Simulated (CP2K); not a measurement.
**IPEA1-xTB run of CH8AlBN2 (SMILES BN[CH2][AlH][NH2])**

What is the vertical ionisation energy of CH8AlBN2 at IPEA1-xTB? 

The calculation is run with CP2K 2026.2.

2 further runs of the same task are left out: 2 set aside as unsound or not needed.

## Step 1: Starting point

CH8AlBN2: 13 atoms, total charge 0, spin state singlet. As SMILES, `BN[CH2][AlH][NH2]`. Geometry: a rough force-field guess. This is one conformer, not always the lowest.

Bond lengths: B1–N2 1.483 Å, N2–C3 1.444 Å, C3–Al4 2.016 Å, Al4–N5 1.919 Å, B1–H6 1.175 Å, B1–H7 1.225 Å, N2–H8 1.016 Å, C3–H9 1.075 Å, C3–H10 1.161 Å, Al4–H11 1.615 Å, N5–H12 1.017 Å, N5–H13 1.029 Å. Some angles: B1–N2–C3 108.7°, N2–C3–Al4 112.3°, C3–Al4–N5 119.4°, B1–N2–H8 108.7°, C3–N2–H8 105.3°, N2–B1–H6 125.9°, N2–B1–H7 119.8°, N2–C3–H9 113.1°, N2–C3–H10 109.8°, Al4–C3–H9 109.9°.

## Step 2: Energy and gradient at IPEA1-xTB

Input file calc.inp:

```
&FORCE_EVAL
  METHOD QUICKSTEP
  &DFT
    &QS
      METHOD XTB
      EPS_DEFAULT 1.0E-10
      &XTB
        GFN_TYPE TBLITE
        &TBLITE
          METHOD IPEA1
        &END TBLITE
        CHECK_ATOMIC_CHARGES F
      &END XTB
    &END QS
    &POISSON
      PERIODIC NONE
      POISSON_SOLVER ANALYTIC
    &END POISSON
    &SCF
      SCF_GUESS ATOMIC
      EPS_SCF 1.0E-07
      MAX_SCF 150
      ADDED_MOS 4
      &DIAGONALIZATION
        ALGORITHM STANDARD
      &END DIAGONALIZATION
      &MIXING
        METHOD DIRECT_P_MIXING
        ALPHA 0.4
      &END MIXING
      &SMEAR ON
        METHOD FERMI_DIRAC
        ELECTRONIC_TEMPERATURE [K] 300
      &END SMEAR
    &END SCF
    &PRINT
      &MOMENTS
        PERIODIC F
        REFERENCE COM
        MAX_MOMENT 1
      &END MOMENTS
      &MO ON
        ENERGIES T
        OCCUPATION_NUMBERS T
        NDIGITS 6
        &EACH
          QS_SCF 0
        &END EACH
        ADD_LAST NUMERIC
      &END MO
      &HIRSHFELD OFF
      &END HIRSHFELD
    &END PRINT
  &END DFT
  &SUBSYS
    &CELL
      ABC 12 13 12.7
      PERIODIC NONE
    &END CELL
    &COORD
      SCALED T
      B    0.41487083   0.64514615   0.62432283
      N    0.43750417   0.53866923   0.58825984
      C    0.54267083   0.53744615   0.53299213
      Al   0.59220417   0.39363846   0.49651969
      N    0.60849583   0.35531538   0.35137795
      H    0.46798750   0.69165385   0.68580315
      H    0.33336250   0.69136154   0.59066142
      H    0.37947917   0.51893846   0.53366929
      H    0.54267083   0.58466923   0.46351181
      H    0.61296250   0.56680000   0.58811024
      H    0.59825417   0.30834615   0.58884252
      H    0.53659583   0.37527692   0.31419685
      H    0.66663750   0.40617692   0.32243307
    &END COORD
  &END SUBSYS
  &PRINT
    &FORCES ON
    &END FORCES
  &END PRINT
&END FORCE_EVAL

&GLOBAL
  PROJECT_NAME calc
  RUN_TYPE ENERGY_FORCE
  PRINT_LEVEL MEDIUM
&END GLOBAL
```

The run is started by

```
OMP_NUM_THREADS=1 cp2k.psmp calc.inp > calc.out
```

Log:

```text
CP2K| version string:                                       CP2K version 2026.2
[...]
 GLOBAL| Method name                                                        CP2K
[...]
 GLOBAL| Run type                                                   ENERGY_FORCE
[...]
                             - Atoms:                                         13
[...]
                             - Spherical basis functions:                     45
[...]
 Number of electrons:                                                         28
[...]
  *** SCF run converged in    19 steps ***
[...]
  Fermi energy:                                                -0.28388037167636
[...]
 TB_DIPOLE| Moment [Debye]          0.71111939      -0.21302520      -1.96692285
 TB_DIPOLE| Derivative [a.u.]       0.00000000       0.00000000       0.00000000
[...]
 ENERGY| Total FORCE_EVAL ( QS ) energy [hartree]            -17.416829890139077
 FORCES| Atomic forces [hartree/bohr]
 FORCES|   Atom     x               y               z               |f|
 FORCES|      1 -1.92741951E-02 -2.02507053E-02 -1.13017583E-02   3.01548570E-02
 FORCES|      2 -2.83905810E-02  6.46460063E-02  1.60009506E-02   7.23958675E-02
 FORCES|      3  7.55311411E-02 -2.45884652E-02  2.65690144E-02   8.37583334E-02
 FORCES|      4 -6.22983299E-03 -2.21672204E-02 -3.78285346E-04   2.30291029E-02
 FORCES|      5  7.04446676E-03  8.76112478E-03  4.28755727E-02   4.43248976E-02
 FORCES|      6  1.26484316E-02 -7.90380581E-03 -1.06030862E-03   1.49524989E-02
 FORCES|      7  9.11018515E-03 -1.68370204E-02  5.81753648E-03   2.00081099E-02
 FORCES|      8 -9.23999805E-03 -9.98244685E-03 -3.10168916E-03   1.39516051E-02
 FORCES|      9 -3.24652240E-03  1.80720170E-02 -1.28527452E-02   2.24127367E-02
 FORCES|     10 -3.06184996E-02 -4.06975118E-03 -2.27292542E-02   3.83493727E-02
 FORCES|     11  2.94303170E-04  1.36907595E-02 -1.81163495E-02   2.27095934E-02
 FORCES|     12 -1.10627422E-02  1.61936668E-03 -1.22192688E-02   1.65625223E-02
 FORCES|     13  3.43384358E-03 -9.89859058E-04 -9.50341493E-03   1.01531275E-02
[...]
```

It took 0.3 s on 1 thread of Arm Neoverse V2, shared host.

## Step 3: The doublet cation

Input file calc.inp:

```
&GLOBAL
  PROJECT_NAME calc
  RUN_TYPE ENERGY_FORCE
  PRINT_LEVEL MEDIUM
&END

&FORCE_EVAL
  METHOD QUICKSTEP
  &DFT
    CHARGE 1
    MULTIPLICITY 2
    UKS T
    &QS
      METHOD XTB
      EPS_DEFAULT 1.0E-10
      &XTB
        GFN_TYPE TBLITE
        &TBLITE
          METHOD IPEA1
        &END
        CHECK_ATOMIC_CHARGES F
      &END
    &END
    # isolated system
    &POISSON
      PERIODIC NONE
      POISSON_SOLVER ANALYTIC
    &END
    # SCF settings
    &SCF
      SCF_GUESS ATOMIC
      EPS_SCF 1.0E-07
      MAX_SCF 150
      ADDED_MOS 2
      &DIAGONALIZATION
        ALGORITHM STANDARD
      &END
      &MIXING
        METHOD DIRECT_P_MIXING
        ALPHA 0.4
      &END
    &END
    &PRINT
      &MOMENTS
        PERIODIC F
        REFERENCE COM
        MAX_MOMENT 1
      &END
      &MO ON
        ENERGIES T
        OCCUPATION_NUMBERS T
        NDIGITS 6
        &EACH
          QS_SCF 0
        &END
        ADD_LAST NUMERIC
      &END
      &HIRSHFELD OFF
      &END
    &END
  &END
  # structure
  &SUBSYS
    &CELL
      ABC 12 13 12.7
      PERIODIC NONE
    &END
    &COORD
      SCALED T
      B    0.41487083   0.64514615   0.62432283
      N    0.43750417   0.53866923   0.58825984
      C    0.54267083   0.53744615   0.53299213
      Al   0.59220417   0.39363846   0.49651969
      N    0.60849583   0.35531538   0.35137795
      H    0.46798750   0.69165385   0.68580315
      H    0.33336250   0.69136154   0.59066142
      H    0.37947917   0.51893846   0.53366929
      H    0.54267083   0.58466923   0.46351181
      H    0.61296250   0.56680000   0.58811024
      H    0.59825417   0.30834615   0.58884252
      H    0.53659583   0.37527692   0.31419685
      H    0.66663750   0.40617692   0.32243307
    &END
  &END
  # extra output
  &PRINT
    &FORCES ON
    &END
  &END
&END
```

The run is started by

```
OMP_NUM_THREADS=1 cp2k.psmp -i calc.inp > calc.out 2>&1
```

Log:

```text
CP2K| version string:                                       CP2K version 2026.2
[...]
 GLOBAL| Method name                                                        CP2K
[...]
 GLOBAL| Run type                                                   ENERGY_FORCE
[...]
                             - Atoms:                                         13
[...]
                             - Spherical basis functions:                     45
[...]
 Number of electrons:                                                         14
[...]
  *** SCF run converged in    25 steps ***
[...]
  Fermi energy:                                                -0.55915353237446
[...]
 TB_DIPOLE| Moment [Debye]          0.78957756       0.32111592      -1.97997093
 TB_DIPOLE| Derivative [a.u.]       0.00000000       0.00000000       0.00000000
[...]
 ENERGY| Total FORCE_EVAL ( QS ) energy [hartree]            -16.945900426137186
 FORCES| Atomic forces [hartree/bohr]
 FORCES|   Atom     x               y               z               |f|
 FORCES|      1 -1.66179554E-02 -7.99170661E-03 -2.72675668E-04   1.84417507E-02
 FORCES|      2  3.09481875E-03  4.42683841E-02 -1.81601276E-02   4.79484929E-02
 FORCES|      3  3.58484732E-02  1.73016233E-02  5.05831092E-02   6.43669956E-02
 FORCES|      4 -1.73157479E-03 -4.29517789E-02  1.99207795E-03   4.30328019E-02
 FORCES|      5  1.99425029E-03  2.76768832E-02  5.18378602E-02   5.87975395E-02
 FORCES|      6  1.36731030E-02 -7.24278328E-03  2.86972584E-04   1.54755940E-02
 FORCES|      7  1.10284763E-02 -2.10846074E-02  4.39049673E-03   2.41963721E-02
 FORCES|      8 -1.01256405E-02 -1.03780506E-02 -3.15570215E-03   1.48388337E-02
 FORCES|      9 -3.49211484E-03  1.12337627E-03 -1.74642637E-02   1.78453732E-02
 FORCES|     10 -2.82838124E-02 -1.44548282E-02 -2.34333710E-02   3.94720025E-02
 FORCES|     11 -3.11588359E-04  2.18193297E-02 -2.02148295E-02   2.97459169E-02
 FORCES|     12 -9.52497517E-03 -3.11816816E-03 -1.49966667E-02   1.80374094E-02
 FORCES|     13  4.44854006E-03 -4.96767339E-03 -1.13928803E-02   1.32009473E-02
[...]
```

Wall time 0.34 s (1 thread of Arm Neoverse V2, shared host).

## Step 4: What came out

At IPEA1-xTB:

| quantity | value |
| --- | --- |
| singlet CH8AlBN2: total energy | -17.41683 Eh |
| singlet CH8AlBN2: dipole moment (from atomic charges alone) | 2.10 D |
| singlet CH8AlBN2: HOMO energy | -10.57 eV |
| singlet CH8AlBN2: LUMO energy | -6.83 eV |
| singlet CH8AlBN2: HOMO–LUMO gap | 3.74 eV |
| singlet CH8AlBN2: largest force on an atom | 4.307 eV/Å |
| doublet cation: total energy | -16.94590 Eh |
| doublet cation: HOMO energy (highest over α and β) | -15.37 eV |
| doublet cation: LUMO energy (lowest over α and β) | -15.06 eV |
| doublet cation: largest force on an atom | 3.310 eV/Å |
| vertical ionisation energy (to the doublet cation) | 12.815 eV |

**Reading.** Removing an electron at fixed nuclei costs 12.81 eV (296 kcal/mol). The largest force (singlet CH8AlBN2) is 4.31 eV/Å: the shape isn't a stationary point for this species at this level. xTB total energies overstate such differences by several eV unless an empirical shift is taken off; none is applied here. The dipole (singlet CH8AlBN2) comes from point charges on the atoms alone, without atomic dipoles, so it is partial.
